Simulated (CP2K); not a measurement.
**GFN1-xTB run of BSiH4OF (SMILES BO[SiH2]F)**

Aim: the energy difference between two shapes of BSiH4OF at GFN1-xTB, from 2 runs. 

The results are computed with CP2K 2026.2.

3 further runs of the same task are left out: 1 that didn't finish, 2 set aside as unsound or not needed.

### 1 The system as given

BSiH4OF: 8 atoms, total charge 0, spin state singlet. As SMILES, `BO[SiH2]F`. Geometry: relaxed at GFN2-xTB. This is one conformer, not always the lowest.

Bond lengths: B1–O2 1.314 Å, O2–Si3 1.604 Å, Si3–F4 1.602 Å, B1–H5 1.177 Å, B1–H6 1.181 Å, Si3–H7 1.454 Å, Si3–H8 1.450 Å. Angles: B1–O2–Si3 158.7°, O2–Si3–F4 104.5°, O2–B1–H5 118.4°, O2–B1–H6 120.2°, O2–Si3–H7 114.0°, O2–Si3–H8 105.8°, F4–Si3–H7 105.1°, F4–Si3–H8 108.2°, H5–B1–H6 121.3°, H7–Si3–H8 118.2°.

### 2 Energy and forces at GFN1-xTB

The input, molecule.pdb:

```
HETATM    1 B    MOL A   1      -0.865   1.365  -0.227  1.00  0.00           B
HETATM    2 O    MOL A   1      -0.380   0.147  -0.132  1.00  0.00           O
HETATM    3 Si   MOL A   1       0.646  -1.028   0.243  1.00  0.00          SI
HETATM    4 F    MOL A   1       0.874  -1.817  -1.133  1.00  0.00           F
HETATM    5 H    MOL A   1      -1.910   1.513  -0.748  1.00  0.00           H
HETATM    6 H    MOL A   1      -0.262   2.281   0.210  1.00  0.00           H
HETATM    7 H    MOL A   1       1.966  -0.559   0.633  1.00  0.00           H
HETATM    8 H    MOL A   1      -0.068  -1.901   1.154  1.00  0.00           H
END
```

The input, qs.inp:

```
&GLOBAL
  PROJECT_NAME qs
  RUN_TYPE ENERGY_FORCE
  PRINT_LEVEL MEDIUM
&END GLOBAL

&FORCE_EVAL
  METHOD QS
  &DFT
    &QS
      METHOD XTB
      EPS_DEFAULT 1.0E-10
      &XTB
        GFN_TYPE 1
        CHECK_ATOMIC_CHARGES F
      &END XTB
    &END QS
    &POISSON
      PERIODIC NONE
      POISSON_SOLVER ANALYTIC
    &END POISSON
    &SCF
      SCF_GUESS ATOMIC
      EPS_SCF 1.0E-06
      MAX_SCF 80
      &DIAGONALIZATION
        ALGORITHM STANDARD
      &END DIAGONALIZATION
      &MIXING
        METHOD DIRECT_P_MIXING
        ALPHA 0.4
      &END MIXING
    &END SCF
    &PRINT
      &MOMENTS
        PERIODIC F
        REFERENCE COM
        MAX_MOMENT 1
      &END MOMENTS
      &MO ON
        ENERGIES T
        OCCUPATION_NUMBERS T
        NDIGITS 6
        &EACH
          QS_SCF 0
        &END EACH
        ADD_LAST NUMERIC
      &END MO
      &HIRSHFELD OFF
      &END HIRSHFELD
    &END PRINT
  &END DFT
  &SUBSYS
    &CELL
      ABC 15.9 16.2 14.3
      PERIODIC NONE
    &END CELL
    &TOPOLOGY
      COORD_FILE_NAME molecule.pdb
      COORD_FILE_FORMAT PDB
      CONN_FILE_FORMAT OFF
      &CENTER_COORDINATES
      &END CENTER_COORDINATES
    &END TOPOLOGY
  &END SUBSYS
  &PRINT
    &FORCES ON
    &END FORCES
  &END PRINT
&END FORCE_EVAL
```

On the command line:

```bash
$ OMP_NUM_THREADS=1 cp2k.psmp -i qs.inp -o qs.out
```

Standard output:

```text
CP2K| version string:                                       CP2K version 2026.2
[...]
 GLOBAL| Method name                                                        CP2K
[...]
 GLOBAL| Run type                                                   ENERGY_FORCE
[...]
                             - Atoms:                                          8
[...]
                             - Spherical basis functions:                     29
[...]
 Number of electrons:                                                         24
[...]
     1 P_Mix/Diag. 0.40E+00    0.0     0.80453572       -15.2772587467 -1.53E+01
[...]
    18 DIIS/Diag.  0.16E-06    0.0     0.00000024       -15.4332929570 -7.76E-12
  *** SCF run converged in    18 steps ***
[...]
 TB_DIPOLE| Moment [Debye]          0.08510624       0.77524053       1.49312175
 TB_DIPOLE| Derivative [a.u.]       0.00000000       0.00000000       0.00000000
[...]
 ENERGY| Total FORCE_EVAL ( QS ) energy [hartree]            -15.433292956979463
 FORCES| Atomic forces [hartree/bohr]
 FORCES|   Atom     x               y               z               |f|
 FORCES|      1 -1.69227402E-02  3.01796653E-02 -4.43348067E-03   3.48833353E-02
 FORCES|      2  1.42516189E-02 -1.82422904E-02  7.09555771E-03   2.42123262E-02
 FORCES|      3  8.09191425E-03 -2.12274628E-02 -6.31293078E-03   2.35783237E-02
 FORCES|      4  1.23447146E-03  8.50666416E-04  8.71446721E-03   8.84248222E-03
 FORCES|      5 -6.12433839E-03  2.51004553E-03 -2.81041210E-03   7.19070688E-03
 FORCES|      6  1.71506098E-03  5.20710752E-03  1.35897128E-03   5.64820377E-03
 FORCES|      7 -5.86210563E-03 -1.06544086E-03 -9.84769638E-04   6.03897490E-03
 FORCES|      8  3.61611855E-03  1.78770938E-03 -2.62740302E-03   4.81409024E-03
 FORCES| Sum     2.62810607E-16  2.63461128E-16  4.77048956E-18
 FORCES| Total atomic force                                       3.72161173E-16
[...]
```

It took 0.52 s on 1 thread of Arm Neoverse N1, shared host; peak memory 0.15 GiB.

### 3 The distorted shape at the same level

The input, molecule.pdb:

```
HETATM    1 B    MOL A   1      -0.851   1.355  -0.189  1.00  0.00           B
HETATM    2 O    MOL A   1      -0.340   0.147  -0.132  1.00  0.00           O
HETATM    3 Si   MOL A   1       0.662  -1.015   0.261  1.00  0.00          SI
HETATM    4 F    MOL A   1       0.902  -1.859  -1.101  1.00  0.00           F
HETATM    5 H    MOL A   1      -1.922   1.518  -0.746  1.00  0.00           H
HETATM    6 H    MOL A   1      -0.231   2.269   0.184  1.00  0.00           H
HETATM    7 H    MOL A   1       1.959  -0.542   0.660  1.00  0.00           H
HETATM    8 H    MOL A   1      -0.033  -1.878   1.153  1.00  0.00           H
END
```

The input, molecule.inp:

```
&GLOBAL
  PROJECT_NAME molecule
  RUN_TYPE ENERGY_FORCE
  PRINT_LEVEL MEDIUM
&END GLOBAL

&FORCE_EVAL
  METHOD Quickstep
  &DFT
    CHARGE 0
    MULTIPLICITY 1
    &QS
      METHOD XTB
      EPS_DEFAULT 1.0E-10
      &XTB
        GFN_TYPE 1
        CHECK_ATOMIC_CHARGES F
      &END XTB
    &END QS
    &POISSON
      PERIODIC NONE
      POISSON_SOLVER ANALYTIC
    &END POISSON
    &SCF
      SCF_GUESS ATOMIC
      EPS_SCF 1.0E-06
      MAX_SCF 80
      &DIAGONALIZATION
        ALGORITHM STANDARD
      &END DIAGONALIZATION
      &MIXING
        METHOD DIRECT_P_MIXING
        ALPHA 0.4
      &END MIXING
    &END SCF
    &PRINT
      &MOMENTS
        PERIODIC F
        REFERENCE COM
        MAX_MOMENT 1
      &END MOMENTS
      &MO ON
        ENERGIES T
        OCCUPATION_NUMBERS T
        NDIGITS 6
        &EACH
          QS_SCF 0
        &END EACH
        ADD_LAST NUMERIC
      &END MO
      &HIRSHFELD OFF
      &END HIRSHFELD
    &END PRINT
  &END DFT
  &SUBSYS
    &CELL
      ABC [angstrom] 15.9 16.1 14.3
      PERIODIC NONE
    &END CELL
    &TOPOLOGY
      COORD_FILE_NAME molecule.pdb
      COORD_FILE_FORMAT PDB
      CONN_FILE_FORMAT OFF
      &CENTER_COORDINATES
      &END CENTER_COORDINATES
    &END TOPOLOGY
  &END SUBSYS
  &PRINT
    &FORCES ON
    &END FORCES
  &END PRINT
&END FORCE_EVAL
```

On the command line:

```bash
$ OMP_NUM_THREADS=1 cp2k.psmp -i molecule.inp -o molecule.out
```

Standard output:

```text
CP2K| version string:                                       CP2K version 2026.2
[...]
 GLOBAL| Method name                                                        CP2K
[...]
 GLOBAL| Run type                                                   ENERGY_FORCE
[...]
                             - Atoms:                                          8
[...]
                             - Spherical basis functions:                     29
[...]
 Number of electrons:                                                         24
[...]
     1 P_Mix/Diag. 0.40E+00    0.0     0.78607163       -15.2769677295 -1.53E+01
[...]
    17 DIIS/Diag.  0.88E-06    0.0     0.00000073       -15.4314937721 -1.60E-12
  *** SCF run converged in    17 steps ***
[...]
 TB_DIPOLE| Moment [Debye]          0.02291520       0.91794455       1.63476008
 TB_DIPOLE| Derivative [a.u.]       0.00000000       0.00000000       0.00000000
[...]
 ENERGY| Total FORCE_EVAL ( QS ) energy [hartree]            -15.431493772105673
 FORCES| Atomic forces [hartree/bohr]
 FORCES|   Atom     x               y               z               |f|
 FORCES|      1 -3.11174176E-02  3.11298744E-02 -1.95672142E-02   4.81688554E-02
 FORCES|      2  3.80503569E-03 -1.02481929E-02  3.76510174E-03   1.15619958E-02
 FORCES|      3  1.77526252E-02 -3.28300077E-02 -1.54144205E-02   4.03803104E-02
 FORCES|      4  1.44637968E-04  6.61307585E-03  1.45995908E-02   1.60281547E-02
 FORCES|      5  7.44630172E-03 -1.49028794E-03  7.00853428E-03   1.03338241E-02
 FORCES|      6  3.59394108E-03  1.03731017E-02  5.65250379E-03   1.23478116E-02
 FORCES|      7  2.66331266E-04  5.84224942E-04 -2.38444818E-04   6.84913905E-04
 FORCES|      8 -1.89145530E-03 -4.13178831E-03  4.19434898E-03   6.18399879E-03
 FORCES| Sum    -2.07082615E-16  7.02563008E-17  1.58727198E-16
 FORCES| Total atomic force                                       2.70210068E-16
[...]
```

It took 0.54 s on 1 thread of Arm Neoverse N1, shared host; peak memory 0.15 GiB.

### 4 Results

Level: GFN1-xTB.

```
                                                  quantity         value
                                 first shape: total energy  -15.43329 Eh
    first shape: dipole moment (from atomic charges alone)        1.68 D
                                  first shape: HOMO energy     -11.84 eV
                            first shape: dispersion energy  -4.83 kJ/mol
                     first shape: largest force on an atom    1.794 eV/Å
                             distorted shape: total energy  -15.43149 Eh
distorted shape: dipole moment (from atomic charges alone)        1.87 D
                              distorted shape: HOMO energy     -11.87 eV
                        distorted shape: dispersion energy  -4.83 kJ/mol
                 distorted shape: largest force on an atom    2.477 eV/Å
                    energy change with the atoms displaced      0.049 eV
```

In words: With the atoms displaced the energy rises by 0.05 eV (1.1 kcal/mol). The first shape isn't relaxed at this level, so the change isn't measured from a minimum. The largest force (first shape) is 1.79 eV/Å: the shape isn't a stationary point for this species at this level. The dipole (first shape) comes from point charges on the atoms alone, without atomic dipoles, so it is partial. The dipole (distorted shape) comes from point charges on the atoms alone, without atomic dipoles, so it is partial.
